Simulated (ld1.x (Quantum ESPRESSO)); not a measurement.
**A TM potential for bismuth, from input to tests**

Do these settings give a usable potential? It is generated, then checked for transferability, scattering, ghosts and hardness.

Program: ld1.x (Quantum ESPRESSO) 7.5. Reference atom: PBE, scalar-relativistic, spherical and spin-unpolarised. All values are calculated.

### Step 1. The atom and the settings

Typed settings, in words:

```
element                 : bismuth (Bi, Z = 83)
type                    : norm-conserving Troullier–Martins (Kleinman–Bylander form)
frozen core             : [Xe] 4f14
valence charge          : 15
reference configuration : 5d10 6s2 6p3
partial waves           : 6s (bound): rc 1.40 bohr; 6p (bound): rc 2.05 bohr; 5d (bound): rc 1.30 bohr
local potential         : all-electron potential smoothed inside 1.90 bohr (lloc = -1)
core correction         : not asked for
```

The outer shells as boxes (Hund's rule for the drawing; the calculation is spin-unpolarised):

```
[Xe] core
4f [↑↓][↑↓][↑↓][↑↓][↑↓][↑↓][↑↓]
5d [↑↓][↑↓][↑↓][↑↓][↑↓]
6s [↑↓]
6p [↑ ][↑ ][↑ ]
```

The nodes and maxima of the atom's own shells, from an earlier all-electron run, set the scale for the radii.

All-electron outer shells of the reference configuration (PBE, scalar-relativistic, ld1.x):

```tsv
shell	level (eV)	outermost node (bohr)	outermost maximum (bohr)
4f	-152.59	–	0.34
5p	-95.86	0.48	0.86
5d	-27.08	0.51	1.03
6s	-14.48	0.98	1.88
6p	-4.57	1.14	2.44
```

### Step 2. The generation run

Bi.in reads:

```
 &input
   title='Bi', zed=83., rel=1, dft='PBE', iswitch=3,
   config='[Xe] 4f14 5d10 6s2 6p3',
   nld=3, rlderiv=2.25, eminld=-4.0, emaxld=5.0, deld=0.02
 /
 &inputp
   pseudotype=2, tm=.true., lloc=-1, rcloc=1.90,
   nlcc=.false.,
   file_pseudopw='Bi.UPF', file_wfcaegen='ae.wfc', file_wfcncgen='nc.wfc', file_beta='beta', file_chi='chi'
 /
3
6S  1  0   2.00   0.00  1.40  1.40  0.0
6P  2  1   3.00   0.00  2.05  2.05  0.0
5D  3  2  10.00   0.00  1.30  1.30  0.0
 &test
   configts(1)='5d10 6s2 6p3'
 /
```

The run is started by

```sh
$ ld1.x < Bi.in > Bi.out
```

Output in Bi.out (without the banner and most projector matrices):

```text
     Program LD1 v.7.5
     --------------------------- All-electron run ----------------------------

     Bi
     scalar relativistic calculation

     atomic number is 83.00
     dft =PBE   lsd =0 sic =0 latt =0  beta=0.20 tr2=1.0E-14
     Exchange-correlation= PBE
                           (   1   4   3   4   0   0   0)
     mesh =1283 r(mesh) = 100.09897 a.u. xmin = -7.00 dx = 0.01250
     1 Ry =  13.60569312 eV, c = 137.03599908

     n l     nl                  e(Ry)          e(Ha)          e(eV)
     1 0     1S 1( 2.00)     -6665.5073     -3332.7537    -90688.8472
     2 0     2S 1( 2.00)     -1197.5885      -598.7943    -16294.0217
     2 1     2P 1( 6.00)     -1024.1629      -512.0815    -13934.4465
     3 0     3S 1( 2.00)      -289.0843      -144.5421     -3933.1922
     3 1     3P 1( 6.00)      -239.5522      -119.7761     -3259.2741
     4 0     4S 1( 2.00)       -66.3549       -33.1775      -902.8047
     4 1     4P 1( 6.00)       -50.1307       -25.0653      -682.0624
     3 2     3D 1(10.00)      -189.8837       -94.9419     -2583.5000
     5 0     5S 1( 2.00)       -11.5973        -5.7987      -157.7897
     5 1     5P 1( 6.00)        -7.0454        -3.5227       -95.8579
     4 2     4D 1(10.00)       -31.6089       -15.8044      -430.0605
     4 3     4F 1(14.00)       -11.2154        -5.6077      -152.5933
     5 2     5D 1(10.00)        -1.9905        -0.9953       -27.0822
     6 0     6S 1( 2.00)        -1.0640        -0.5320       -14.4766
     6 1     6P 1( 3.00)        -0.3359        -0.1680        -4.5707

     final scf error:  3.7E-15 reached in  29 iterations

     Etot =  -43061.551493 Ry,  -21530.775746 Ha, -585882.255012 eV

     Ekin =   48864.622193 Ry,   24432.311096 Ha,  664837.054127 eV
     Encl = -107661.855134 Ry,  -53830.927567 Ha,-1464814.162009 eV
     Eh   =   16524.784288 Ry,    8262.392144 Ha,  224831.143949 eV
     Exc  =    -789.102840 Ry,    -394.551420 Ha,  -10736.291080 eV

     normalization and overlap integrals

     s(1S/1S) =  1.000000  <r> =   0.0158  <r2> =    0.0003  r(max) =   0.0096
     s(2S/2S) =  1.000000  <r> =   0.0665  <r2> =    0.0052  r(max) =   0.0561
     s(2P/2P) =  1.000000  <r> =   0.0605  <r2> =    0.0045  r(max) =   0.0471
     s(3S/3S) =  1.000000  <r> =   0.1716  <r2> =    0.0337  r(max) =   0.1582
     s(3P/3P) =  1.000000  <r> =   0.1737  <r2> =    0.0350  r(max) =   0.1582
     s(4S/4S) =  1.000000  <r> =   0.3770  <r2> =    0.1603  r(max) =   0.3565
     s(4P/4P) =  1.000000  <r> =   0.4026  <r2> =    0.1841  r(max) =   0.3748
     s(3D/3D) =  1.000000  <r> =   0.1575  <r2> =    0.0290  r(max) =   0.1295
     s(5S/5S) =  1.000000  <r> =   0.8309  <r2> =    0.7730  r(max) =   0.7739
     s(5P/5P) =  1.000000  <r> =   0.9481  <r2> =    1.0130  r(max) =   0.8553
     s(4D/4D) =  1.000000  <r> =   0.4225  <r2> =    0.2059  r(max) =   0.3795
     s(4F/4F) =  1.000000  <r> =   0.4410  <r2> =    0.2322  r(max) =   0.3434
     s(5D/5D) =  1.000000  <r> =   1.2346  <r2> =    1.7660  r(max) =   1.0316
     s(6S/6S) =  1.000000  <r> =   2.1725  <r2> =    5.3476  r(max) =   1.8798
     s(6P/6P) =  1.000000  <r> =   3.0603  <r2> =   10.8777  r(max) =   2.4441

     ------------------------ End of All-electron run ------------------------

     --------------------- Generating NC pseudopotential ---------------------

      Generating local potential from pseudized AE potential:
      Matching radius rcloc =   1.9000

      Local pseudo, rcloc= 1.880 Estimated cut-off energy=     7.12 Ry

      Wfc   6S  rcut= 1.393  Using Troullier-Martins method

      Wfc   6P  rcut= 2.026  Using Troullier-Martins method

      Wfc   5D  rcut= 1.292  Using Troullier-Martins method

     ------------------- End of pseudopotential generation -------------------

     [... the all-electron block is printed once more ...]


     Computing logarithmic derivative in   2.25337
     Computing logarithmic derivative in   2.25337
     Computing the partial wave expansion
     R is outside the sphere for l=    0 j= 0.00
     R is outside the sphere for l=    1 j= 0.00
     R is outside the sphere for l=    2 j= 0.00

     ---------------------- Testing the pseudopotential ----------------------

     Bi
     scalar relativistic calculation

     atomic number is 83.00   valence charge is 15.00
     dft =PBE   lsd =0 sic =0 latt =0  beta=0.20 tr2=1.0E-14
     mesh =1283 r(mesh) = 100.09897 xmin = -7.00 dx = 0.01250

     n l     nl             e AE (Ry)        e PS (Ry)    De AE-PS (Ry)
     3 2     5D   1(10.00)       -1.99050       -1.99053        0.00002
     1 0     6S   1( 2.00)       -1.06401       -1.06399       -0.00002
     2 1     6P   1( 3.00)       -0.33594       -0.33594       -0.00000

     eps = 2.8E-15  iter =  8

     Etot =  -43061.551493 Ry,  -21530.775746 Ha, -585882.255012 eV
     Etotps =  -141.294917 Ry,     -70.647459 Ha,   -1922.415285 eV

     Ekin =      80.474593 Ry,      40.237296 Ha,    1094.912614 eV
     Encl =    -307.119123 Ry,    -153.559561 Ha,   -4178.568537 eV
     Ehrt =     123.046182 Ry,      61.523091 Ha,    1674.128593 eV
     Ecxc =     -15.964032 Ry,      -7.982016 Ha,    -217.201714 eV
     Epseu=     -21.732538 Ry,     -10.866269 Ha,    -295.686240 eV

     ---------------------- End of pseudopotential test ----------------------
```

It took 2.2 s on 1 thread, shared host. This counts the later configuration tests of the new file too.

All-electron and pseudo partial waves u(r) = r·R(r), from the program's wave files:

```tsv
r (bohr)	5d AE	5d PS
0.103	0.3527	0.0045
0.205	-0.1563	0.0340
0.308	-0.5152	0.1076
0.410	-0.3701	0.2302
0.513	0.0067	0.3960
0.615	0.3890	0.5806
0.718	0.6901	0.7587
0.820	0.8840	0.8990
0.923	0.9869	0.9867
1.025	1.0182	1.0170
1.128	1.0006	1.0004
1.230	0.9520	0.9520
1.332	0.8857	0.8857
1.435	0.8101	0.8101
1.538	0.7321	0.7321
1.640	0.6563	0.6563
1.743	0.5838	0.5838
1.845	0.5173	0.5173
1.948	0.4558	0.4558
2.050	0.4009	0.4009
2.153	0.3512	0.3512
2.255	0.3075	0.3075
2.358	0.2684	0.2684
2.460	0.2342	0.2342
2.562	0.2042	0.2042
2.665	0.1775	0.1775
```

### Step 3. Configuration tests

Bi.test.in reads:

```
 &input
   title='Bi', zed=83., rel=1, dft='PBE', iswitch=2,
   config='[Xe] 4f14 5d10 6s2 6p3'
 /
 &test
   file_pseudo='Bi.UPF', nconf=8,
   configts(1)='5d10 6s2 6p3',
   configts(2)='5d10 6s2 6p2',
   configts(3)='5d10 6s2 6p1',
   configts(4)='5d10 6s2 6p0',
   configts(5)='5d10 6s1 6p3',
   configts(6)='5d9 6s2 6p4',
   configts(7)='5d10 6s0 6p5',
   configts(8)='5d10 6s1 6p4'
 /
```

The run is started by

```sh
$ ld1.x < Bi.test.in > Bi.test.out
```

Bi.test.out, the pseudopotential blocks:

```text
     ---------------------- Testing the pseudopotential ----------------------

     Bi
     scalar relativistic calculation

     atomic number is 83.00   valence charge is 15.00
     dft =PBE   lsd =0 sic =0 latt =0  beta=0.20 tr2=1.0E-14
     mesh =1283 r(mesh) = 100.09897 xmin = -7.00 dx = 0.01250

     n l     nl             e AE (Ry)        e PS (Ry)    De AE-PS (Ry)
     3 2     5D   1(10.00)       -1.99050       -1.99053        0.00002
     1 0     6S   1( 2.00)       -1.06401       -1.06399       -0.00002
     2 1     6P   1( 3.00)       -0.33594       -0.33594       -0.00000

     eps = 9.8E-15  iter = 12

     Etot =  -43061.551493 Ry,  -21530.775746 Ha, -585882.255013 eV
     Etotps =  -141.294915 Ry,     -70.647457 Ha,   -1922.415249 eV

     Ekin =      80.474596 Ry,      40.237298 Ha,    1094.912661 eV
     Encl =    -307.119123 Ry,    -153.559561 Ha,   -4178.568538 eV
     Ehrt =     123.046182 Ry,      61.523091 Ha,    1674.128590 eV
     Ecxc =     -15.964032 Ry,      -7.982016 Ha,    -217.201715 eV
     Epseu=     -21.732538 Ry,     -10.866269 Ha,    -295.686248 eV

     ---------------------- End of pseudopotential test ----------------------

     ---------------------- Testing the pseudopotential ----------------------

     Bi
     scalar relativistic calculation

     atomic number is 83.00   valence charge is 15.00
     dft =PBE   lsd =0 sic =0 latt =0  beta=0.20 tr2=1.0E-14
     mesh =1283 r(mesh) = 100.09897 xmin = -7.00 dx = 0.01250

     n l     nl             e AE (Ry)        e PS (Ry)    De AE-PS (Ry)
     3 2     5D   1(10.00)       -2.58649       -2.58327       -0.00322
     1 0     6S   1( 2.00)       -1.62502       -1.62376       -0.00126
     2 1     6P   1( 2.00)       -0.84073       -0.84033       -0.00040

     eps = 1.4E-15  iter = 11

     Etot =  -43060.969920 Ry,  -21530.484960 Ha, -585874.342311 eV
     Etotps =  -140.713294 Ry,     -70.356647 Ha,   -1914.501898 eV
     dEtot_ae =       0.581573 Ry
     dEtot_ps =       0.581621 Ry,   Delta E=      -0.000048 Ry

     Ekin =      80.341065 Ry,      40.170532 Ha,    1093.095871 eV
     Encl =    -298.224971 Ry,    -149.112485 Ha,   -4057.557432 eV
     Ehrt =     114.605918 Ry,      57.302959 Ha,    1559.292947 eV
     Ecxc =     -15.523442 Ry,      -7.761721 Ha,    -211.207186 eV
     Epseu=     -21.911864 Ry,     -10.955932 Ha,    -298.126098 eV

     ---------------------- End of pseudopotential test ----------------------

     ---------------------- Testing the pseudopotential ----------------------

     Bi
     scalar relativistic calculation

     atomic number is 83.00   valence charge is 15.00
     dft =PBE   lsd =0 sic =0 latt =0  beta=0.20 tr2=1.0E-14
     mesh =1283 r(mesh) = 100.09897 xmin = -7.00 dx = 0.01250

     n l     nl             e AE (Ry)        e PS (Ry)    De AE-PS (Ry)
     3 2     5D   1(10.00)       -3.27313       -3.26815       -0.00498
     1 0     6S   1( 2.00)       -2.25679       -2.25456       -0.00223
     2 1     6P   1( 1.00)       -1.41074       -1.41114        0.00039

     eps = 2.0E-15  iter = 13

     Etot =  -43059.849300 Ry,  -21529.924650 Ha, -585859.095501 eV
     Etotps =  -139.592337 Ry,     -69.796168 Ha,   -1899.250495 eV
     dEtot_ae =       1.702193 Ry
     dEtot_ps =       1.702578 Ry,   Delta E=      -0.000385 Ry

     Ekin =      80.190383 Ry,      40.095192 Ha,    1091.045744 eV
     Encl =    -287.900506 Ry,    -143.950253 Ha,   -3917.085940 eV
     Ehrt =     105.482865 Ry,      52.741433 Ha,    1435.167497 eV
     Ecxc =     -15.012610 Ry,      -7.506305 Ha,    -204.256967 eV
     Epseu=     -22.352469 Ry,     -11.176234 Ha,    -304.120829 eV

     ---------------------- End of pseudopotential test ----------------------

     ---------------------- Testing the pseudopotential ----------------------

     Bi
     scalar relativistic calculation

     atomic number is 83.00   valence charge is 15.00
     dft =PBE   lsd =0 sic =0 latt =0  beta=0.20 tr2=1.0E-14
     mesh =1283 r(mesh) = 100.09897 xmin = -7.00 dx = 0.01250

     n l     nl             e AE (Ry)        e PS (Ry)    De AE-PS (Ry)
     3 2     5D   1(10.00)       -4.02884       -4.03005        0.00122
     1 0     6S   1( 2.00)       -2.93979       -2.93949       -0.00030
     2 1     6P   1( 0.00)       -2.02934       -2.03525        0.00591  !

     eps = 9.7E-15  iter = 20

     Etot =  -43058.133641 Ry,  -21529.066820 Ha, -585835.752762 eV
     Etotps =  -137.873344 Ry,     -68.936672 Ha,   -1875.862412 eV
     dEtot_ae =       3.417852 Ry
     dEtot_ps =       3.421570 Ry,   Delta E=      -0.003718 Ry

     Ekin =      80.073190 Ry,      40.036595 Ha,    1089.451257 eV
     Encl =    -276.326712 Ry,    -138.163356 Ha,   -3759.616451 eV
     Ehrt =      96.011459 Ry,      48.005729 Ha,    1306.302446 eV
     Ecxc =     -14.452095 Ry,      -7.226047 Ha,    -196.630764 eV
     Epseu=     -23.179187 Ry,     -11.589593 Ha,    -315.368899 eV

     ---------------------- End of pseudopotential test ----------------------

     ---------------------- Testing the pseudopotential ----------------------

     Bi
     scalar relativistic calculation

     atomic number is 83.00   valence charge is 15.00
     dft =PBE   lsd =0 sic =0 latt =0  beta=0.20 tr2=1.0E-14
     mesh =1283 r(mesh) = 100.09897 xmin = -7.00 dx = 0.01250

     n l     nl             e AE (Ry)        e PS (Ry)    De AE-PS (Ry)
     3 2     5D   1(10.00)       -2.70890       -2.70414       -0.00477
     1 0     6S   1( 1.00)       -1.70451       -1.69403       -0.01048  !
     2 1     6P   1( 3.00)       -0.89849       -0.89630       -0.00218

     eps = 8.0E-15  iter = 15

     Etot =  -43060.174780 Ry,  -21530.087390 Ha, -585863.523873 eV
     Etotps =  -139.922323 Ry,     -69.961161 Ha,   -1903.740184 eV
     dEtot_ae =       1.376713 Ry
     dEtot_ps =       1.372592 Ry,   Delta E=       0.004121 Ry

     Ekin =      80.625387 Ry,      40.312693 Ha,    1096.964273 eV
     Encl =    -296.143655 Ry,    -148.071827 Ha,   -4029.239690 eV
     Ehrt =     113.103679 Ry,      56.551840 Ha,    1538.853952 eV
     Ecxc =     -15.392846 Ry,      -7.696423 Ha,    -209.430336 eV
     Epseu=     -22.114888 Ry,     -11.057444 Ha,    -300.888384 eV

     ---------------------- End of pseudopotential test ----------------------

     ---------------------- Testing the pseudopotential ----------------------

     Bi
     scalar relativistic calculation

     atomic number is 83.00   valence charge is 15.00
     dft =PBE   lsd =0 sic =0 latt =0  beta=0.20 tr2=1.0E-14
     mesh =1283 r(mesh) = 100.09897 xmin = -7.00 dx = 0.01250

     n l     nl             e AE (Ry)        e PS (Ry)    De AE-PS (Ry)
     3 2     5D   1( 9.00)       -2.31446       -2.32521        0.01075  !
     1 0     6S   1( 2.00)       -1.20696       -1.19785       -0.00911  !
     2 1     6P   1( 4.00)       -0.40992       -0.40558       -0.00435

     eps = 5.4E-15  iter = 16

     Etot =  -43059.772286 Ry,  -21529.886143 Ha, -585858.047668 eV
     Etotps =  -139.504290 Ry,     -69.752145 Ha,   -1898.052565 eV
     dEtot_ae =       1.779207 Ry
     dEtot_ps =       1.790624 Ry,   Delta E=      -0.011417 Ry

     Ekin =      76.282344 Ry,      38.141172 Ha,    1037.874160 eV
     Encl =    -300.427007 Ry,    -150.213503 Ha,   -4087.517663 eV
     Ehrt =     119.204123 Ry,      59.602061 Ha,    1621.854715 eV
     Ecxc =     -15.471255 Ry,      -7.735627 Ha,    -210.497145 eV
     Epseu=     -19.092495 Ry,      -9.546248 Ha,    -259.766632 eV

     ---------------------- End of pseudopotential test ----------------------

     ---------------------- Testing the pseudopotential ----------------------

     Bi
     scalar relativistic calculation

     atomic number is 83.00   valence charge is 15.00
     dft =PBE   lsd =0 sic =0 latt =0  beta=0.20 tr2=1.0E-14
     mesh =1283 r(mesh) = 100.09897 xmin = -7.00 dx = 0.01250

     n l     nl             e AE (Ry)        e PS (Ry)    De AE-PS (Ry)
     3 2     5D   1(10.00)       -2.22189       -2.22288        0.00099
     1 0     6S   1( 0.00)       -1.20873       -1.20012       -0.00861  !
     2 1     6P   1( 5.00)       -0.43113       -0.42847       -0.00266

     eps = 2.2E-16  iter = 14

     Etot =  -43060.044661 Ry,  -21530.022330 Ha, -585861.753514 eV
     Etotps =  -139.798711 Ry,     -69.899356 Ha,   -1902.058362 eV
     dEtot_ae =       1.506832 Ry
     dEtot_ps =       1.496204 Ry,   Delta E=       0.010629 Ry

     Ekin =      81.050822 Ry,      40.525411 Ha,    1102.752614 eV
     Encl =    -303.043798 Ry,    -151.521899 Ha,   -4123.120924 eV
     Ehrt =     120.142953 Ry,      60.071476 Ha,    1634.628145 eV
     Ecxc =     -15.756714 Ry,      -7.878357 Ha,    -214.381009 eV
     Epseu=     -22.191974 Ry,     -11.095987 Ha,    -301.937187 eV

     ---------------------- End of pseudopotential test ----------------------

     ---------------------- Testing the pseudopotential ----------------------

     Bi
     scalar relativistic calculation

     atomic number is 83.00   valence charge is 15.00
     dft =PBE   lsd =0 sic =0 latt =0  beta=0.20 tr2=1.0E-14
     mesh =1283 r(mesh) = 100.09897 xmin = -7.00 dx = 0.01250

     n l     nl             e AE (Ry)        e PS (Ry)    De AE-PS (Ry)
     3 2     5D   1(10.00)       -2.10951       -2.11114        0.00164
     1 0     6S   1( 1.00)       -1.13925       -1.13183       -0.00742  !
     2 1     6P   1( 4.00)       -0.38533       -0.38441       -0.00092

     eps = 5.7E-15  iter = 20

     Etot =  -43060.810449 Ry,  -21530.405225 Ha, -585872.172598 eV
     Etotps =  -140.556721 Ry,     -70.278360 Ha,   -1912.371610 eV
     dEtot_ae =       0.741044 Ry
     dEtot_ps =       0.738194 Ry,   Delta E=       0.002850 Ry

     Ekin =      80.779251 Ry,      40.389625 Ha,    1099.057697 eV
     Encl =    -305.034926 Ry,    -152.517463 Ha,   -4150.211592 eV
     Ehrt =     121.523755 Ry,      60.761877 Ha,    1653.414913 eV
     Ecxc =     -15.843940 Ry,      -7.921970 Ha,    -215.567780 eV
     Epseu=     -21.980861 Ry,     -10.990430 Ha,    -299.064848 eV

     ---------------------- End of pseudopotential test ----------------------
```

The tests as a table, with energies relative to 5d10 6s2 6p3.

| valence configuration | charge | ΔE all-electron (eV) | error AE − PS (meV) |
| --- | --- | --- | --- |
| 5d10 6s2 6p2 | +1 | 7.913 | -0.7 |
| 5d10 6s2 6p1 | +2 | 23.160 | -5.2 |
| 5d10 6s2 6p0 | +3 | 46.502 | -51 |
| 5d10 6s1 6p3 | +1 | 18.731 | +56 |
| 5d9 6s2 6p4 | 0 | 24.207 | -155 |
| 5d10 6s0 6p5 | 0 | 20.501 | +145 |
| 5d10 6s1 6p4 | 0 | 10.082 | +39 |

### Step 4. Logarithmic derivatives

Taken from the files of the generation run. The phase is arctan(r·u′/u) with u = r·R, unwrapped, with energies in Ry. A pole is an energy at which the radial function vanishes at the test radius. The pseudo phase is shifted by a multiple of π to meet the all-electron one at the reference energy. Levels narrower than the energy grid can be missing from the poles. The last column is the largest difference on the grid between −1 and +1 Ry.

| channel | radius (bohr) | reference (Ry) | poles AE | poles PS | window around the reference with phases within 0.05 rad (Ry) | largest difference near zero (rad) |
| --- | --- | --- | --- | --- | --- | --- |
| s | 2.25 | -1.06 | 1.36 | -2.03, 1.66 | -1.5 to 3.7 | 0.019 |
| p | 2.25 | -0.34 | 3.70 | 1.15, 4.81 | below 0.2 | 0.156 |
| d | 2.25 | -1.99 | -1.69 | -1.69 | below 1.9 | 0.009 |

Phases (rad) along the scan:

```tsv
E (Ry)	p AE	p PS	s AE	s PS
-4.00	1.317	1.306	1.258	4.386
-3.52	1.294	1.283	1.213	4.335
-3.04	1.265	1.253	1.145	4.253
-2.56	1.225	1.214	1.030	4.092
-2.08	1.170	1.158	0.801	2.545
-1.60	1.087	1.075	0.249	0.326
-1.12	0.946	0.936	-0.640	-0.640
-0.64	0.674	0.670	-1.130	-1.123
-0.16	0.112	0.109	-1.339	-1.325
0.32	-0.619	-0.679	-1.447	-1.431
0.80	-1.050	-1.206	-1.515	-1.496
1.28	-1.259	-1.862	-1.564	-1.542
1.76	-1.374	-4.174	-1.602	-1.578
2.24	-1.447	-4.439	-1.635	-1.607
2.72	-1.498	-4.540	-1.666	-1.633
3.20	-1.538	-4.600	-1.697	-1.657
3.68	-1.570	-4.643	-1.730	-1.680
4.16	-1.597	-4.676	-1.769	-1.705
4.64	-1.623	-4.704	-1.817	-1.732
```

### Step 5. Plane-wave convergence, by spherical Bessel functions

A separate test, outside the generator: the pseudo-atom's Hamiltonian at the reference potential is diagonalised in spherical Bessel functions j_l(qr) that vanish at 20 bohr, with q² up to the cutoff.

All-electron valence levels (Ry): 6s -1.0640, 6p -0.3359, 5d -1.9905. The lowest levels of each channel (Ry) by cutoff; the last column sums, over occupied levels, occupation times the distance from the level at 400 Ry. A positive value at high cutoff is not a bound level.

```tsv
cutoff (Ry)	s #1	s #2	p #1	d #1	f #1	Σ f·Δε (mRy)
8	-0.9736	-0.0373	-0.3286	-0.2612	0.1073	17497.6
15	-1.1736	-0.0543	-0.3339	-0.9012	0.1073	11119.1
21	-1.3304	-0.2157	-0.3345	-1.4605	0.1073	5838.1
35	-1.9086	-1.0134	-0.3357	-1.9225	0.1073	784.0
50	-2.0305	-1.0533	-0.3360	-1.9879	0.1073	49.1
60	-2.0319	-1.0535	-0.3360	-1.9887	0.1073	40.4
90	-2.0390	-1.0568	-0.3361	-1.9902	0.1073	18.7
110	-2.0485	-1.0612	-0.3361	-1.9906	0.1073	6.3
120	-2.0506	-1.0622	-0.3361	-1.9906	0.1073	4.3
160	-2.0524	-1.0631	-0.3361	-1.9906	0.1073	2.4
180	-2.0540	-1.0638	-0.3361	-1.9906	0.1073	0.8
230	-2.0545	-1.0640	-0.3361	-1.9906	0.1073	0.4
400	-2.0549	-1.0642	-0.3361	-1.9906	0.1073	0.0
```

The sum stays within 10 mRy from 110 Ry and within 1 mRy from 180 Ry. The sum leaves out empty levels, which can need more. Ghost test: ghost state, bound below the all-electron valence or empty levels of the same l: s at -28.0 eV.

### Step 6. What came out

| quantity | value |
| --- | --- |
| cutoffs for 10 and 1 mRy, occupied levels | 110 Ry and 180 Ry |
| bound ghosts | s at -27.96 eV |
| largest test error (AE − PS) | -155 meV, for 5d9 6s2 6p4 |
| largest phase difference near zero energy, channels read | 0.156 rad |

In words: It has a bound ghost (s), a state that the atom doesn't have, and that rules the file out. The worst unpolarised test, 5d9 6s2 6p4, is off by 155 meV on 24.2 eV; by total energies transferability rates as poor. It counts as hard, with 110 Ry needed at the looser tolerance. The slowest occupied level is 6s: taken alone it needs 180 Ry to come within 1 mRy, against 90 Ry for 5d. Near zero energy the largest phase difference among the channels read is 0.16 rad, in the p channel. The pseudo curves have poles with no partner nearby in the atom's: s at -2.03 Ry, p at 1.15 Ry. At positive energy that is a spurious or a displaced resonance.
